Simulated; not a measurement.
# ThN (zincblende): from the first guess to the electronic structure

Aim: bring ThN (zincblende) to zero pressure, then compute its bands, density of states and charges. The cell was built by placing the elements on the sites of a structure type; the runs don't test whether it is the stable form.

Program: an electronic-structure code. Level of theory: DFT LDA, scalar-relativistic, plane waves, PAW. These are calculated values, not measurements.

1 further run of the same task is left out (it didn't finish).

### 1 The system as given

The structure is cubic, space group F-43m (No. 216). The conventional cell has a = 5.940 Å, b = 5.940 Å, c = 5.940 Å, α = 90.00°, β = 90.00°, γ = 90.00°. Th (site symmetry -43m) has 4 N at 2.57 Å as nearest neighbours. N (site symmetry -43m) has 4 Th at 2.57 Å as nearest neighbours.

Structure file:

```cif
data_structure
_symmetry_space_group_name_H-M 'F-43m'
_symmetry_Int_Tables_number 216
_cell_length_a 5.9397
_cell_length_b 5.9397
_cell_length_c 5.9397
_cell_angle_alpha 90.000
_cell_angle_beta 90.000
_cell_angle_gamma 90.000
_cell_volume 209.55
loop_
_atom_site_label
_atom_site_type_symbol
_atom_site_symmetry_multiplicity
_atom_site_Wyckoff_symbol
_atom_site_fract_x
_atom_site_fract_y
_atom_site_fract_z
_atom_site_occupancy
Th1 Th 4 a 0.00000 0.00000 0.00000 1
N1 N 4 d 0.25000 0.25000 0.75000 1
```

### 2 At the starting volume (LDA, 6×6×6 mesh)

The input, input.yaml:

```yaml
crystal:
  lattice:
    - [0.0, 2.9698503101, 2.9698503101]
    - [2.9698503101, 0.0, 2.9698503101]
    - [2.9698503101, 2.9698503101, 0.0]
  atoms:
    - { symbol: Th, position: [0.0, 0.0, 0.0] }
    - { symbol: "N", position: [0.25, 0.25, 0.25] }
basis:
  ecutwfc: 420
  ecutrho_ratio: 4
kpoints:
  mp_grid: { grid: [6, 6, 6] }
hamiltonian:
  xc: lda
scf:
  occupations: { method: gaussian, width: 0.05 }
output:
  forces: true
  stress: true
  eigenvalues: true
```

Launch:

```console
$ dft run input.yaml --threads 4 --pin off --max-ram 4096MiB --backend cpu --events-out ev --progress --plain --runs-dir out
```

What it wrote, shortened:

```text
Warning: RAYON_NUM_THREADS=4 ignored (pool sized by the plan → 4); use --threads N
[...]
Pseudopotentials: kind: paw
Pseudopotential: Th, paw, valence charge 12, recommended cutoff 420 eV (normal), Th.paw
Pseudopotential: N, paw, valence charge 5, recommended cutoff 420 eV (normal), N.paw
Functional definition: SPW92
[...]
Crystal: 2 atoms, lattice volume = 52.388 Å³
Basis set: ecut = 420 eV, 965 PW (Γ)
Bands: 13, of which v1, the nominal top of the filled ones, is band 9 counted from 1 (8 counted from 0)
Symmetry: 24 space group operations
Space group: F-43m (ITA 216), of the structure as read, at distance tolerance 3.7e-5 Å
k-points: 16 of 216 (time reversal used)
[...]
SCF iter   1: F=—  HF=-13247.903719 eV  |F-HF|=—  |Δ(HF+E_count)|=         —  Δρ=1.13e-2  dr2=9.51e-2  ethr=1.77e-3  ⟨swp⟩=4.0  Hψ=925  notcnv=0
[...]
SCF iter   7: F=-13247.888144 eV  HF=-13247.888144 eV  |F-HF|=3.06e-9  |Δ(HF+E_count)|=   1.62e-8  Δρ=5.66e-6  dr2=2.49e-8  ethr=5.88e-10  ⟨swp⟩=5.2  Hψ=989  notcnv=0
[...]
SCF converged after 7 iterations
Free energy (F): -13247.888144 eV
[...]
E sigma→0 (E₀):  -13247.883839 eV
Entropy (-TS):   -0.008609 eV (-4.305 meV/atom)
Fermi energy:    10.193515 eV
[...]
--- Forces (eV/Å), atoms counted from 1 ---
  atom   1  Th     0.00000000     0.00000000     0.00000000
  atom   2  N     -0.00000000     0.00000000    -0.00000000
[...]
--- Stress (GPa, compression-positive) ---
      -20.205279      -0.000000      -0.000000
       -0.000000     -20.205279       0.000000
       -0.000000       0.000000     -20.205279
  P = ⅓ Tr σ = -20.2053 GPa (-202.053 kbar)
--- Band table (eV; the first three rows and the last of 16) ---
  k-point 0: bands = ["-29.9240", "-7.4257", "-7.4257", "-7.4257", "-3.2177", "6.5168", "6.5168", "6.5168", "8.4332", "11.6194", "11.6194", "11.6194", "12.4528"]
[...]
```

Run time: 1 s. Hardware: 4 threads of Arm Neoverse N1, shared host; peak memory 0.31 GiB.

Read off: volume 26.194 Å³/atom, pressure -20.21 GPa, no gap.

### 3 Next volume: 24.884 Å³/atom (LDA, 6×6×6 mesh)

input.yaml, as its differences from that of step 2:

```diff
@@ -2,5 +2,5 @@
   lattice:
-    - [0.0, 2.9698503101, 2.9698503101]
-    - [2.9698503101, 0.0, 2.9698503101]
-    - [2.9698503101, 2.9698503101, 0.0]
+    - [0.0, 2.919504138, 2.919504138]
+    - [2.919504138, 0.0, 2.919504138]
+    - [2.919504138, 2.919504138, 0.0]
   atoms:
```

Launch:

```console
$ dft run input.yaml --threads 4 --pin off --max-ram 4096MiB --backend cpu --events-out ev --progress --plain --runs-dir out
```

What it wrote, shortened:

```text
Warning: RAYON_NUM_THREADS=4 ignored (pool sized by the plan → 4); use --threads N
[...]
[... 4 set-up lines as earlier in the session ...]
[...]
Crystal: 2 atoms, lattice volume = 49.769 Å³
Basis set: ecut = 420 eV, 941 PW (Γ)
Bands: 13, of which v1, the nominal top of the filled ones, is band 9 counted from 1 (8 counted from 0)
[... 2 set-up lines as earlier in the session ...]
k-points: 16 of 216 (time reversal used)
[...]
SCF iter   1: F=—  HF=-13248.217777 eV  |F-HF|=—  |Δ(HF+E_count)|=         —  Δρ=1.23e-2  dr2=1.09e-1  ethr=1.77e-3  ⟨swp⟩=4.0  Hψ=942  notcnv=0
[...]
SCF iter   7: F=-13248.198782 eV  HF=-13248.198782 eV  |F-HF|=2.24e-9  |Δ(HF+E_count)|=   1.36e-8  Δρ=5.71e-6  dr2=2.52e-8  ethr=5.88e-10  ⟨swp⟩=5.3  Hψ=991  notcnv=0
[...]
SCF converged after 7 iterations
Free energy (F): -13248.198782 eV
[...]
E sigma→0 (E₀):  -13248.194156 eV
Entropy (-TS):   -0.009252 eV (-4.626 meV/atom)
Fermi energy:    10.885886 eV
[...]
--- Forces (eV/Å), atoms counted from 1 ---
  atom   1  Th     0.00000000     0.00000000     0.00000000
  atom   2  N     -0.00000000     0.00000000    -0.00000000
[...]
--- Stress (GPa, compression-positive) ---
      -17.661346       0.000000      -0.000000
        0.000000     -17.661346       0.000000
       -0.000000       0.000000     -17.661346
  P = ⅓ Tr σ = -17.6613 GPa (-176.613 kbar)
--- Band table (eV; the first three rows and the last of 16) ---
  k-point 0: bands = ["-29.0724", "-6.5762", "-6.5762", "-6.5762", "-2.7168", "6.9989", "6.9989", "6.9989", "9.0788", "12.4064", "12.4064", "12.4064", "13.3522"]
[...]
```

Run time: 1 s. Hardware: 4 threads of Arm Neoverse N1, shared host; peak memory 0.3 GiB.

Read off: volume 24.884 Å³/atom, pressure -17.66 GPa, no gap.

### 4 Next volume: 23.640 Å³/atom (LDA, 6×6×6 mesh)

input.yaml, as its differences from that of step 3:

```diff
@@ -2,5 +2,5 @@
   lattice:
-    - [0.0, 2.919504138, 2.919504138]
-    - [2.919504138, 0.0, 2.919504138]
-    - [2.919504138, 2.919504138, 0.0]
+    - [0.0, 2.8700114557, 2.8700114557]
+    - [2.8700114557, 0.0, 2.8700114557]
+    - [2.8700114557, 2.8700114557, 0.0]
   atoms:
```

Launch:

```console
$ dft run input.yaml --threads 4 --pin off --max-ram 4096MiB --backend cpu --events-out ev --progress --plain --runs-dir out
```

What it wrote, shortened:

```text
Warning: RAYON_NUM_THREADS=4 ignored (pool sized by the plan → 4); use --threads N
[...]
[... 4 set-up lines as earlier in the session ...]
[...]
Crystal: 2 atoms, lattice volume = 47.280 Å³
Basis set: ecut = 420 eV, 941 PW (Γ)
Bands: 13, of which v1, the nominal top of the filled ones, is band 9 counted from 1 (8 counted from 0)
[... 1 set-up line as earlier in the session ...]
Space group: F-43m (ITA 216), of the structure as read, at distance tolerance 3.6e-5 Å
k-points: 16 of 216 (time reversal used)
[...]
SCF iter   1: F=—  HF=-13248.469568 eV  |F-HF|=—  |Δ(HF+E_count)|=         —  Δρ=1.28e-2  dr2=1.12e-1  ethr=1.77e-3  ⟨swp⟩=4.0  Hψ=948  notcnv=0
[...]
SCF iter   7: F=-13248.449322 eV  HF=-13248.449322 eV  |F-HF|=2.02e-9  |Δ(HF+E_count)|=   1.09e-8  Δρ=5.73e-6  dr2=2.61e-8  ethr=5.88e-10  ⟨swp⟩=5.2  Hψ=982  notcnv=0
[...]
SCF converged after 7 iterations
Free energy (F): -13248.449322 eV
[...]
E sigma→0 (E₀):  -13248.445039 eV
Entropy (-TS):   -0.008566 eV (-4.283 meV/atom)
Fermi energy:    11.613605 eV
[...]
--- Forces (eV/Å), atoms counted from 1 ---
  atom   1  Th     0.00000000     0.00000000    -0.00000000
  atom   2  N     -0.00000000     0.00000000     0.00000000
[...]
--- Stress (GPa, compression-positive) ---
      -14.448347       0.000000       0.000000
       -0.000000     -14.448347       0.000000
       -0.000000       0.000000     -14.448347
  P = ⅓ Tr σ = -14.4483 GPa (-144.483 kbar)
--- Band table (eV; the first three rows and the last of 16) ---
  k-point 0: bands = ["-28.1900", "-5.6927", "-5.6927", "-5.6927", "-2.1878", "7.5030", "7.5030", "7.5030", "9.7513", "13.2210", "13.2210", "13.2210", "14.2919"]
[...]
```

Wall time 0.97 s (4 threads of Arm Neoverse N1, shared host); peak memory 0.3 GiB.

In short: volume 23.640 Å³/atom, pressure -14.45 GPa, a metal on this mesh.

### 5 Volume 22.458 Å³/atom (LDA, 6×6×6 mesh)

input.yaml, as its differences from that of step 4:

```diff
@@ -2,5 +2,5 @@
   lattice:
-    - [0.0, 2.8700114557, 2.8700114557]
-    - [2.8700114557, 0.0, 2.8700114557]
-    - [2.8700114557, 2.8700114557, 0.0]
+    - [0.0, 2.8213577945, 2.8213577945]
+    - [2.8213577945, 0.0, 2.8213577945]
+    - [2.8213577945, 2.8213577945, 0.0]
   atoms:
```

Launch:

```console
$ dft run input.yaml --threads 4 --pin off --max-ram 4096MiB --backend cpu --events-out ev --progress --plain --runs-dir out
```

What it wrote, shortened:

```text
Warning: RAYON_NUM_THREADS=4 ignored (pool sized by the plan → 4); use --threads N
[...]
[... 4 set-up lines as earlier in the session ...]
[...]
Crystal: 2 atoms, lattice volume = 44.916 Å³
Basis set: ecut = 420 eV, 893 PW (Γ)
Bands: 13, of which v1, the nominal top of the filled ones, is band 9 counted from 1 (8 counted from 0)
[... 2 set-up lines as earlier in the session ...]
k-points: 16 of 216 (time reversal used)
[...]
SCF iter   1: F=—  HF=-13248.652632 eV  |F-HF|=—  |Δ(HF+E_count)|=         —  Δρ=1.25e-2  dr2=1.01e-1  ethr=1.77e-3  ⟨swp⟩=4.0  Hψ=951  notcnv=0
[...]
SCF iter   6: F=-13248.633978 eV  HF=-13248.633978 eV  |F-HF|=1.50e-8  |Δ(HF+E_count)|=   2.56e-7  Δρ=1.52e-5  dr2=4.64e-8  ethr=5.88e-10  ⟨swp⟩=6.5  Hψ=1098  notcnv=0
[...]
SCF converged after 6 iterations
Free energy (F): -13248.633978 eV
[...]
E sigma→0 (E₀):  -13248.630475 eV
Entropy (-TS):   -0.007007 eV (-3.504 meV/atom)
Fermi energy:    12.377516 eV
[...]
--- Forces (eV/Å), atoms counted from 1 ---
  atom   1  Th     0.00000000     0.00000000     0.00000000
  atom   2  N     -0.00000000     0.00000000    -0.00000000
[...]
--- Stress (GPa, compression-positive) ---
      -10.405498       0.000000      -0.000000
       -0.000000     -10.405498       0.000000
       -0.000000       0.000000     -10.405498
  P = ⅓ Tr σ = -10.4055 GPa (-104.055 kbar)
--- Band table (eV; the first three rows and the last of 16) ---
  k-point 0: bands = ["-27.2857", "-4.7804", "-4.7804", "-4.7804", "-1.6310", "8.0280", "8.0280", "8.0280", "10.4518", "14.0580", "14.0580", "14.0580", "15.2640"]
[...]
```

It took 0.93 s on 4 threads of Arm Neoverse N1, shared host; peak memory 0.3 GiB.

Read off: volume 22.458 Å³/atom, pressure -10.41 GPa, metallic.

### 6 Volume 21.335 Å³/atom (LDA, 6×6×6 mesh)

input.yaml, as its differences from that of step 5:

```diff
@@ -2,5 +2,5 @@
   lattice:
-    - [0.0, 2.8213577945, 2.8213577945]
-    - [2.8213577945, 0.0, 2.8213577945]
-    - [2.8213577945, 2.8213577945, 0.0]
+    - [0.0, 2.773528931, 2.773528931]
+    - [2.773528931, 0.0, 2.773528931]
+    - [2.773528931, 2.773528931, 0.0]
   atoms:
```

Launch:

```console
$ dft run input.yaml --threads 4 --pin off --max-ram 4096MiB --backend cpu --events-out ev --progress --plain --runs-dir out
```

What it wrote, shortened:

```text
Warning: RAYON_NUM_THREADS=4 ignored (pool sized by the plan → 4); use --threads N
[...]
[... 4 set-up lines as earlier in the session ...]
[...]
Crystal: 2 atoms, lattice volume = 42.671 Å³
Basis set: ecut = 420 eV, 869 PW (Γ)
Bands: 13, of which v1, the nominal top of the filled ones, is band 9 counted from 1 (8 counted from 0)
[... 1 set-up line as earlier in the session ...]
Space group: F-43m (ITA 216), of the structure as read, at distance tolerance 3.5e-5 Å
k-points: 16 of 216 (time reversal used)
[...]
SCF iter   1: F=—  HF=-13248.762840 eV  |F-HF|=—  |Δ(HF+E_count)|=         —  Δρ=1.22e-2  dr2=8.80e-2  ethr=1.77e-3  ⟨swp⟩=4.1  Hψ=962  notcnv=0
[...]
SCF iter   7: F=-13248.746018 eV  HF=-13248.746018 eV  |F-HF|=6.60e-9  |Δ(HF+E_count)|=   7.86e-9  Δρ=6.68e-6  dr2=3.20e-8  ethr=5.88e-10  ⟨swp⟩=4.8  Hψ=844  notcnv=0
[...]
SCF converged after 7 iterations
Free energy (F): -13248.746018 eV
[...]
E sigma→0 (E₀):  -13248.742713 eV
Entropy (-TS):   -0.006609 eV (-3.305 meV/atom)
Fermi energy:    13.186915 eV
[...]
--- Forces (eV/Å), atoms counted from 1 ---
  atom   1  Th     0.00000000     0.00000000     0.00000000
  atom   2  N     -0.00000000     0.00000000     0.00000000
[...]
--- Stress (GPa, compression-positive) ---
       -5.356950      -0.000000      -0.000000
        0.000000      -5.356950       0.000000
       -0.000000       0.000000      -5.356950
  P = ⅓ Tr σ = -5.3569 GPa (-53.569 kbar)
--- Band table (eV; the first three rows and the last of 16) ---
  k-point 0: bands = ["-26.3628", "-3.8400", "-3.8400", "-3.8400", "-1.0441", "8.5734", "8.5734", "8.5734", "11.1815", "14.9163", "14.9163", "14.9163", "16.2665"]
[...]
```

It took 0.96 s on 4 threads of Arm Neoverse N1, shared host; peak memory 0.29 GiB.

Read off: volume 21.335 Å³/atom, pressure -5.36 GPa, no gap.

### 7 Next volume: 20.418 Å³/atom (LDA, 6×6×6 mesh)

input.yaml, as its differences from that of step 6:

```diff
@@ -2,5 +2,5 @@
   lattice:
-    - [0.0, 2.773528931, 2.773528931]
-    - [2.773528931, 0.0, 2.773528931]
-    - [2.773528931, 2.773528931, 0.0]
+    - [0.0, 2.7331895067, 2.7331895067]
+    - [2.7331895067, 0.0, 2.7331895067]
+    - [2.7331895067, 2.7331895067, 0.0]
   atoms:
```

Launch:

```console
$ dft run input.yaml --threads 4 --pin off --max-ram 4096MiB --backend cpu --events-out ev --progress --plain --runs-dir out
```

What it wrote, shortened:

```text
Warning: RAYON_NUM_THREADS=4 ignored (pool sized by the plan → 4); use --threads N
[...]
[... 4 set-up lines as earlier in the session ...]
[...]
Crystal: 2 atoms, lattice volume = 40.836 Å³
Basis set: ecut = 420 eV, 821 PW (Γ)
Bands: 13, of which v1, the nominal top of the filled ones, is band 9 counted from 1 (8 counted from 0)
[... 1 set-up line as earlier in the session ...]
Space group: F-43m (ITA 216), of the structure as read, at distance tolerance 3.4e-5 Å
k-points: 16 of 216 (time reversal used)
[...]
SCF iter   1: F=—  HF=-13248.794891 eV  |F-HF|=—  |Δ(HF+E_count)|=         —  Δρ=1.21e-2  dr2=8.15e-2  ethr=1.77e-3  ⟨swp⟩=4.0  Hψ=961  notcnv=0
[...]
SCF iter   7: F=-13248.778807 eV  HF=-13248.778807 eV  |F-HF|=8.86e-10  |Δ(HF+E_count)|=   6.13e-9  Δρ=6.33e-6  dr2=2.42e-8  ethr=5.88e-10  ⟨swp⟩=4.6  Hψ=878  notcnv=0
[...]
SCF converged after 7 iterations
Free energy (F): -13248.778807 eV
[...]
E sigma→0 (E₀):  -13248.774677 eV
Entropy (-TS):   -0.008259 eV (-4.129 meV/atom)
Fermi energy:    13.918146 eV
[...]
--- Forces (eV/Å), atoms counted from 1 ---
  atom   1  Th     0.00000000     0.00000000     0.00000000
  atom   2  N     -0.00000000     0.00000000    -0.00000000
[...]
--- Stress (GPa, compression-positive) ---
       -0.177674      -0.000000      -0.000000
        0.000000      -0.177674       0.000000
       -0.000000       0.000000      -0.177674
  P = ⅓ Tr σ = -0.1777 GPa (-1.777 kbar)
--- Band table (eV; the first three rows and the last of 16) ---
  k-point 0: bands = ["-25.5544", "-3.0085", "-3.0085", "-3.0085", "-0.5130", "9.0599", "9.0599", "9.0599", "11.8313", "15.6720", "15.6720", "15.6720", "17.0889"]
[...]
```

Run time: 0.94 s. Hardware: 4 threads of Arm Neoverse N1, shared host; peak memory 0.3 GiB.

Read off: volume 20.418 Å³/atom, pressure -0.18 GPa, a metal on this mesh.

### 8 The same volume on a finer mesh

input.yaml, as its differences from that of step 7:

```diff
@@ -12,3 +12,3 @@
 kpoints:
-  mp_grid: { grid: [6, 6, 6] }
+  mp_grid: { grid: [10, 10, 10] }
 hamiltonian:
```

Launch:

```console
$ dft run input.yaml --threads 4 --pin off --max-ram 4096MiB --backend cpu --events-out ev --progress --plain --runs-dir out
```

What it wrote, shortened:

```text
Warning: RAYON_NUM_THREADS=4 ignored (pool sized by the plan → 4); use --threads N
[...]
[... 4 set-up lines as earlier in the session ...]
[...]
Crystal: 2 atoms, lattice volume = 40.836 Å³
Basis set: ecut = 420 eV, 821 PW (Γ)
Bands: 13, of which v1, the nominal top of the filled ones, is band 9 counted from 1 (8 counted from 0)
[... 2 set-up lines as earlier in the session ...]
k-points: 47 of 1000 (time reversal used)
[...]
SCF iter   1: F=—  HF=-13248.789036 eV  |F-HF|=—  |Δ(HF+E_count)|=         —  Δρ=1.21e-2  dr2=8.15e-2  ethr=1.77e-3  ⟨swp⟩=4.1  Hψ=2849  notcnv=0
[...]
SCF iter   7: F=-13248.772505 eV  HF=-13248.772505 eV  |F-HF|=1.77e-9  |Δ(HF+E_count)|=   5.46e-9  Δρ=6.30e-6  dr2=2.50e-8  ethr=5.88e-10  ⟨swp⟩=4.3  Hψ=2219  notcnv=0
[...]
SCF converged after 7 iterations
Free energy (F): -13248.772505 eV
[...]
E sigma→0 (E₀):  -13248.769103 eV
Entropy (-TS):   -0.006805 eV (-3.403 meV/atom)
Fermi energy:    13.904437 eV
[...]
--- Forces (eV/Å), atoms counted from 1 ---
  atom   1  Th    -0.00000000     0.00000000     0.00000000
  atom   2  N     -0.00000000     0.00000000     0.00000000
[...]
--- Stress (GPa, compression-positive) ---
       -0.341465       0.000000      -0.000000
       -0.000000      -0.341465       0.000000
       -0.000000       0.000000      -0.341465
  P = ⅓ Tr σ = -0.3415 GPa (-3.415 kbar)
--- Band table (eV; the first three rows and the last of 47) ---
  k-point 0: bands = ["-25.5449", "-3.0015", "-3.0015", "-3.0015", "-0.5101", "9.0625", "9.0625", "9.0625", "11.8328", "15.6790", "15.6790", "15.6790", "17.0913"]
[...]
```

It took 1.6 s on 4 threads of Arm Neoverse N1, shared host; peak memory 0.33 GiB.

In short: volume 20.418 Å³/atom, pressure -0.34 GPa, metallic.

### 9 Stepping to 20.336 Å³/atom

input.yaml, as its differences from that of step 8:

```diff
@@ -2,5 +2,5 @@
   lattice:
-    - [0.0, 2.7331895067, 2.7331895067]
-    - [2.7331895067, 0.0, 2.7331895067]
-    - [2.7331895067, 2.7331895067, 0.0]
+    - [0.0, 2.7295403842, 2.7295403842]
+    - [2.7295403842, 0.0, 2.7295403842]
+    - [2.7295403842, 2.7295403842, 0.0]
   atoms:
```

Launch:

```console
$ dft run input.yaml --threads 4 --pin off --max-ram 4096MiB --backend cpu --events-out ev --progress --plain --runs-dir out
```

What it wrote, shortened:

```text
Warning: RAYON_NUM_THREADS=4 ignored (pool sized by the plan → 4); use --threads N
[...]
[... 4 set-up lines as earlier in the session ...]
[...]
Crystal: 2 atoms, lattice volume = 40.672 Å³
Basis set: ecut = 420 eV, 821 PW (Γ)
Bands: 13, of which v1, the nominal top of the filled ones, is band 9 counted from 1 (8 counted from 0)
[... 2 set-up lines as earlier in the session ...]
k-points: 47 of 1000 (time reversal used)
[...]
SCF iter   1: F=—  HF=-13248.789110 eV  |F-HF|=—  |Δ(HF+E_count)|=         —  Δρ=1.22e-2  dr2=8.11e-2  ethr=1.77e-3  ⟨swp⟩=4.1  Hψ=2848  notcnv=0
[...]
SCF iter   7: F=-13248.772570 eV  HF=-13248.772570 eV  |F-HF|=1.60e-9  |Δ(HF+E_count)|=   4.58e-9  Δρ=6.31e-6  dr2=2.53e-8  ethr=5.88e-10  ⟨swp⟩=4.3  Hψ=2211  notcnv=0
[...]
SCF converged after 7 iterations
Free energy (F): -13248.772570 eV
[...]
E sigma→0 (E₀):  -13248.769195 eV
Entropy (-TS):   -0.006749 eV (-3.374 meV/atom)
Fermi energy:    13.971544 eV
[...]
--- Forces (eV/Å), atoms counted from 1 ---
  atom   1  Th     0.00000000     0.00000000    -0.00000000
  atom   2  N     -0.00000000     0.00000000     0.00000000
[...]
--- Stress (GPa, compression-positive) ---
        0.164848       0.000000      -0.000000
       -0.000000       0.164848       0.000000
       -0.000000       0.000000       0.164848
  P = ⅓ Tr σ = 0.1648 GPa (1.648 kbar)
--- Band table (eV; the first three rows and the last of 47) ---
  k-point 0: bands = ["-25.4704", "-2.9245", "-2.9245", "-2.9245", "-0.4603", "9.1077", "9.1077", "9.1077", "11.8932", "15.7488", "15.7488", "15.7488", "17.1669"]
[...]
```

It took 1.6 s on 4 threads of Arm Neoverse N1, shared host; peak memory 0.33 GiB.

Read off: volume 20.336 Å³/atom, pressure 0.16 GPa, no gap.

### 10 Next volume: 20.363 Å³/atom

input.yaml, as its differences from that of step 9:

```diff
@@ -2,5 +2,5 @@
   lattice:
-    - [0.0, 2.7295403842, 2.7295403842]
-    - [2.7295403842, 0.0, 2.7295403842]
-    - [2.7295403842, 2.7295403842, 0.0]
+    - [0.0, 2.7307207401, 2.7307207401]
+    - [2.7307207401, 0.0, 2.7307207401]
+    - [2.7307207401, 2.7307207401, 0.0]
   atoms:
```

Launch:

```console
$ dft run input.yaml --threads 4 --pin off --max-ram 4096MiB --backend cpu --events-out ev --progress --plain --runs-dir out
```

What it wrote, shortened:

```text
Warning: RAYON_NUM_THREADS=4 ignored (pool sized by the plan → 4); use --threads N
[...]
[... 4 set-up lines as earlier in the session ...]
[...]
Crystal: 2 atoms, lattice volume = 40.725 Å³
Basis set: ecut = 420 eV, 821 PW (Γ)
Bands: 13, of which v1, the nominal top of the filled ones, is band 9 counted from 1 (8 counted from 0)
[... 2 set-up lines as earlier in the session ...]
k-points: 47 of 1000 (time reversal used)
[...]
SCF iter   1: F=—  HF=-13248.789190 eV  |F-HF|=—  |Δ(HF+E_count)|=         —  Δρ=1.22e-2  dr2=8.12e-2  ethr=1.77e-3  ⟨swp⟩=4.1  Hψ=2850  notcnv=0
[...]
SCF iter   7: F=-13248.772635 eV  HF=-13248.772635 eV  |F-HF|=1.53e-9  |Δ(HF+E_count)|=   3.65e-9  Δρ=6.30e-6  dr2=2.50e-8  ethr=5.88e-10  ⟨swp⟩=4.3  Hψ=2216  notcnv=0
[...]
SCF converged after 7 iterations
Free energy (F): -13248.772635 eV
[...]
E sigma→0 (E₀):  -13248.769251 eV
Entropy (-TS):   -0.006767 eV (-3.383 meV/atom)
Fermi energy:    13.949801 eV
[...]
--- Forces (eV/Å), atoms counted from 1 ---
  atom   1  Th     0.00000000     0.00000000    -0.00000000
  atom   2  N     -0.00000000     0.00000000     0.00000000
[...]
--- Stress (GPa, compression-positive) ---
        0.000262       0.000000       0.000000
       -0.000000       0.000262       0.000000
       -0.000000       0.000000       0.000262
  P = ⅓ Tr σ = 0.0003 GPa (0.003 kbar)
--- Band table (eV; the first three rows and the last of 47) ---
  k-point 0: bands = ["-25.4945", "-2.9494", "-2.9494", "-2.9494", "-0.4764", "9.0931", "9.0931", "9.0931", "11.8736", "15.7262", "15.7262", "15.7262", "17.1424"]
[...]
```

Wall time 1.6 s (4 threads of Arm Neoverse N1, shared host); peak memory 0.33 GiB.

Read off: volume 20.363 Å³/atom, pressure 0.00 GPa, a metal on this mesh.

[end of part 1 of 2]
